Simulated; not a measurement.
# BSbC5: one candidate structure, part 3 of 3

Where does BSbC5 go from the start given, ZnPd5Se type (P4/mmm, No. 123)?

DFT PBE, scalar-relativistic, plane waves, PAW. Earlier steps stand in the parts before.

## 5. A further run, with the input changed

Contents of input.yaml:

```yaml
crystal:
  lattice:
    - [3.6636085567, 0.0, 0.0]
    - [0.0, 3.6636085567, 0.0]
    - [0.0, 0.0, 5.0575813897]
  atoms:
    - { symbol: B, position: [0.5, 0.5, 0.0] }
    - { symbol: Sb, position: [0.0, 0.0, 0.5] }
    - { symbol: C, position: [0.5, 0.0, 0.8586172495] }
    - { symbol: C, position: [0.0, 0.5, 0.8586172495] }
    - { symbol: C, position: [0.5, 0.0, 0.1413827505] }
    - { symbol: C, position: [0.0, 0.5, 0.1413827505] }
    - { symbol: C, position: [0.0, 0.0, 0.0] }
basis:
  ecutwfc: 420
kpoints:
  mp_grid: { grid: [10, 10, 8] }
hamiltonian:
  xc: pbe
scf:
  occupations: { method: gaussian, width: 0.1 }
  max_iter: 80
output:
  forces: true
  eigenvalues: true
  stress: true
relax:
  adjacent_minimum: "off"
  f_tol: 0.01
  max_steps: 1
  cell: { stress_tol: 0.05 }
```

The run is started by

```
dft run input.yaml --threads 1 --pin off --max-ram 2560MiB --backend cpu --events-out ev --progress --plain --runs-dir out
```

The log of the run:

```text
Warning: RAYON_NUM_THREADS=1 ignored (pool sized by the plan → 1); use --threads N
The last accepted step is kept in <dir> (removed where the run ends without a failure and the disk answers)
Engine: dft, x86_64-unknown-linux-gnu
Pseudopotentials: kind: paw
Pseudopotential: B, paw, valence charge 3, recommended cutoff 420 eV (normal), B.paw
Pseudopotential: Sb, paw, valence charge 15, recommended cutoff 420 eV (normal), Sb.paw
Pseudopotential: C, paw, valence charge 4, recommended cutoff 420 eV (normal), C.paw
Functional definition: PBE
  parameter kappa = 0.804
  parameter beta = 0.06672455060314922
  exchange = pbe_x(kappa = kappa, mu = beta*pi^2/3)
  correlation = pbe_c(beta = beta)
Crystal: 7 atoms, lattice volume = 67.883 Å³
Basis set: ecut = 420 eV, 1313 PW (Γ), exchange–correlation on 50×50×72 points (8 copies of the dense FFT grid, shifted against one another)
Bands: 26, of which v1, the nominal top of the filled ones, is band 19 counted from 1 (18 counted from 0)
Symmetry: 16 space group operations
Space group: P4/mmm (ITA 123), of the structure as read, at distance tolerance 4.1e-5 Å
k-points: 105 of 800
Non-local potential: B, projectors of the file, l = 0: 2, l = 1: 2, l = 2: 1
Non-local potential: Sb, projectors of the file, l = 0: 2, l = 1: 2, l = 2: 2, l = 3: 2
Non-local potential: C, projectors of the file, l = 0: 2, l = 1: 2, l = 2: 1
PAW form: soft (Blöchl's): semilocal exchange-correlation on the pseudo side does not see the compensation charge
PAW one-centre angular grid: B, 110 points (default); XC on 64 Gauss nodes
PAW one-centre angular grid: Sb, 590 points (default); XC on 64 Gauss nodes
PAW one-centre angular grid: C, 110 points (default); XC on 64 Gauss nodes
Initial density: superposition of atomic densities (neutral atoms: chi_scale 0, normalization atom), corrected by the library's trained network
Initial wavefunctions: pseudopotential atomic-orbital guess
Functional: x = pbe(κ = 0.804, μ = 0.2195149727645171), c = pbe(β = 0.06672455060314922)
SCF iter   1: F=—  HF=-7878.191215 eV  |F-HF|=—  |Δ(HF+E_count)|=         —  Δρ=1.07e-2  dr2=6.62e-2  ethr=1.77e-3  ⟨swp⟩=5.8  Hψ=12357  notcnv=0  defer=3
preconditioner: auto → LDOS  [metal: Δε(μ)=0.034 eV  Ē_g=10.620 eV  σ=0.100 eV  W_gap=0.19  n_scr=18 (ndim 8)  ℏωp=23.8 eV  f_vac=0.015  D(μ)=1.35/eV (n_scr^D=6)  β→1.0]
SCF iter   2: F=—  HF=-7878.183363 eV  |F-HF|=—  |Δ(HF+E_count)|=   7.85e-3  Δρ=4.79e-3  dr2=1.80e-2  ethr=1.74e-4  ⟨swp⟩=2.0  Hψ=5281  notcnv=0  defer=199
SCF iter   3: F=—  HF=-7878.178607 eV  |F-HF|=—  |Δ(HF+E_count)|=   4.76e-3  Δρ=6.02e-4  dr2=2.93e-4  ethr=4.74e-5  ⟨swp⟩=2.0  Hψ=3878  notcnv=0  defer=199
SCF iter   4: F=—  HF=-7878.178634 eV  |F-HF|=—  |Δ(HF+E_count)|=   2.63e-5  Δρ=1.20e-4  dr2=1.45e-5  ethr=7.70e-7  ⟨swp⟩=2.0  Hψ=3776  notcnv=0  defer=199
SCF iter   5: F=—  HF=-7878.178648 eV  |F-HF|=—  |Δ(HF+E_count)|=   1.40e-5  Δρ=2.65e-5  dr2=4.78e-7  ethr=3.82e-8  ⟨swp⟩=2.0  Hψ=3760  notcnv=0  defer=199
SCF iter   6: F=—  HF=-7878.178648 eV  |F-HF|=—  |Δ(HF+E_count)|=   2.52e-7  Δρ=4.80e-6  dr2=1.08e-8  ethr=1.26e-9  ⟨swp⟩=2.0  Hψ=3906  notcnv=0  defer=194
SCF iter   7: F=—  HF=-7878.178648 eV  |F-HF|=—  |Δ(HF+E_count)|=   1.94e-8  Δρ=6.09e-7  dr2=2.32e-10  ethr=2.83e-11  ⟨swp⟩=2.0  Hψ=4497  notcnv=0  defer=194
SCF iter   8: F=-7878.178648 eV  HF=-7878.178648 eV  |F-HF|=1.82e-12  |Δ(HF+E_count)|=  2.39e-10  Δρ=1.31e-7  dr2=8.53e-12  ethr=1.00e-12  ⟨swp⟩=9.4  Hψ=12089  notcnv=0
SCF 1 converged in 8 iterations: F = -7878.178648 eV  dr2 = 8.53e-12
relax step   1: F+E_penalty+E_count = -7878.17864780 eV  Δ(F+E_penalty+E_count) = +0.000e0 eV  max|allowed force component| = 4.984e-1 eV/Å  Δτ_max = 0.0000 Å  P = -0.203 GPa  Ω = 67.883 Å³  (8 SCF iters, accepted)
Step failed. What follows is not a result of the run: it is the report of the last solve that finished, which converged after 8 SCF iterations.
Free energy (F): -7878.178648 eV
Harris-Foulkes:  -7878.178648 eV  (|F-HF|=1.82e-12)
Internal energy: -7878.171407 eV  (E = F + TS)
E sigma→0 (E₀):  -7878.175027 eV
Entropy (-TS):   -0.007241 eV (-1.034 meV/atom)
Fermi energy:    11.565804 eV
--- Per-component energies (eV) ---
  E_band       = -79.094176
  E_kinetic    = 679.270459
  E_local      = -1908.384172  (includes V_loc(G=0)·N_el)
  E_nonlocal   = 509.211571
  E_hartree    = 794.006936
  E_xc         = -407.142721
  E_vxc        = -427.378337  (∫ρ·V_xc dr)
  E_paw        = -5142.739630  (= ΣΔE_a)
  E_vpaw       = -519.827662  (= ΣTr[D̂ρ^β])
  E_aug_tail   = 0.000023  (compensation charges beyond the density's cutoff)
  E_ewald      = -2402.393872
  E_smearing   = -0.007241  (= −TS)
  E_closure    = 0.000000  (closes the sum)
  Σ components = -7878.178648   (vs F -7878.178648, Δ=0.00e0)
--- Forces (eV/Å), atoms counted from 1 ---
  atom   1  B      0.00000000     0.00000000     0.00000000
  atom   2  Sb    -0.00000000    -0.00000000     0.00000000
  atom   3  C      0.00000000     0.00000000     0.49841912
  atom   4  C      0.00000000     0.00000000     0.49841912
  atom   5  C      0.00000000     0.00000000    -0.49841912
  atom   6  C      0.00000000     0.00000000    -0.49841912
  atom   7  C     -0.00000000    -0.00000000     0.00000000
  max |Σ_I F_I| component: 5.55e-17 eV/Å
--- Stress (GPa, compression-positive) ---
        3.497386       0.000000       0.000000
        0.000000       3.497386       0.000000
        0.000000       0.000000      -7.602698
  P = ⅓ Tr σ = -0.2026 GPa (-2.026 kbar)
--- Band table (eV; the first three rows and the last of 105) ---
  k-point 0: bands = ["-18.6392", "-18.6153", "-18.6013", "-18.6013", "-18.5945", "-8.3490", "-2.5629", "-0.0607", "0.0892", "1.5846", "1.5846", "4.2152", "6.6488", "7.3155", "7.3155", "8.6486", "9.8718", "10.1651", "10.4797", "10.4797", "12.4795", "12.4795", "13.2736", "14.4979", "15.4177", "15.4177"]
  k-point 1: bands = ["-18.6389", "-18.6153", "-18.6014", "-18.6014", "-18.5945", "-8.3344", "-2.5620", "-0.9460", "1.1498", "1.6030", "1.6030", "4.2327", "6.5676", "7.3217", "7.3217", "8.7776", "9.4106", "10.0744", "10.0744", "10.3380", "12.8701", "13.0240", "13.0240", "14.8856", "15.4129", "15.4129"]
  k-point 2: bands = ["-18.6380", "-18.6152", "-18.6016", "-18.6016", "-18.5945", "-8.2982", "-2.5596", "-1.6769", "1.6485", "1.6485", "2.3731", "4.3152", "6.4005", "7.3380", "7.3380", "8.4900", "9.0656", "9.4401", "9.4401", "10.3838", "12.3421", "13.9992", "13.9992", "15.4755", "15.4755", "15.5172"]
  k-point 104: bands = ["-18.6229", "-18.6130", "-18.6130", "-18.6090", "-18.5697", "-5.2791", "-5.2791", "-3.0229", "0.1043", "0.9725", "2.8189", "2.8189", "6.5903", "7.9353", "7.9353", "9.0568", "10.4467", "10.6207", "12.1936", "12.5761", "12.5761", "13.0387", "13.0387", "15.5395", "16.1394", "16.3943"]
End of that report.
this run last wrote the structure of step 1 to <dir>
Error: variable-cell relaxation did not converge after 1 steps: max|allowed force component| = 4.98e-1 eV/Å (threshold 1.0e-2), largest principal stress residual = 7.63e0 GPa on the free part of the cell (threshold 5.0e-2). Raise `relax.max_steps` over both its present limit and 1, loosen the thresholds, or start from a cell closer to the target (`relax.cell.p_target` or `relax.cell.sigma_target`). Where this run's directory can be resumed (`checkpoint.write`), a resume goes on for up to `relax.max_steps` more
```

It took 13 s on 1 thread of AMD EPYC 7R43 (Zen 3), shared host; peak memory 0.48 GiB.

## 6. Reading the log

The relaxation stopped after 1 steps. The largest force component was 0.498 eV/Å (tolerance 0.01) and the stress residual 7.63 GPa (tolerance 0.05). The cell it reached is not the equilibrium one.

The suspect setting: relax.max_steps is 1. The cap on geometry steps is too low for this start.

The cure: set relax.max_steps to 80.

## 7. Results

The summary covers parts 1 to 3. Changes of volume or cell count from the first structure of part 1.

Formation energies count from the elements, computed with the same settings in runs not shown here.

| quantity | value |
| --- | --- |
| cell | a = 3.712 Å, b = 3.712 Å, c = 4.978 Å, α = 90.00°, β = 90.00°, γ = 90.00° |
| space group | P4/mmm (No. 123) |
| volume | 9.80 Å³/atom |
| gap on the mesh | none (metal) |
| formation energy from the elements | +2.414 eV/atom |

What this shows: The space group stayed P4/mmm, and from the first guess the volume went from 10.10 to 9.80 Å³/atom. The formation energy of +2.41 eV/atom is positive, so the elements lie lower than this structure; another structure of the compound can lie lower. Spin-orbit coupling is left out for Sb.
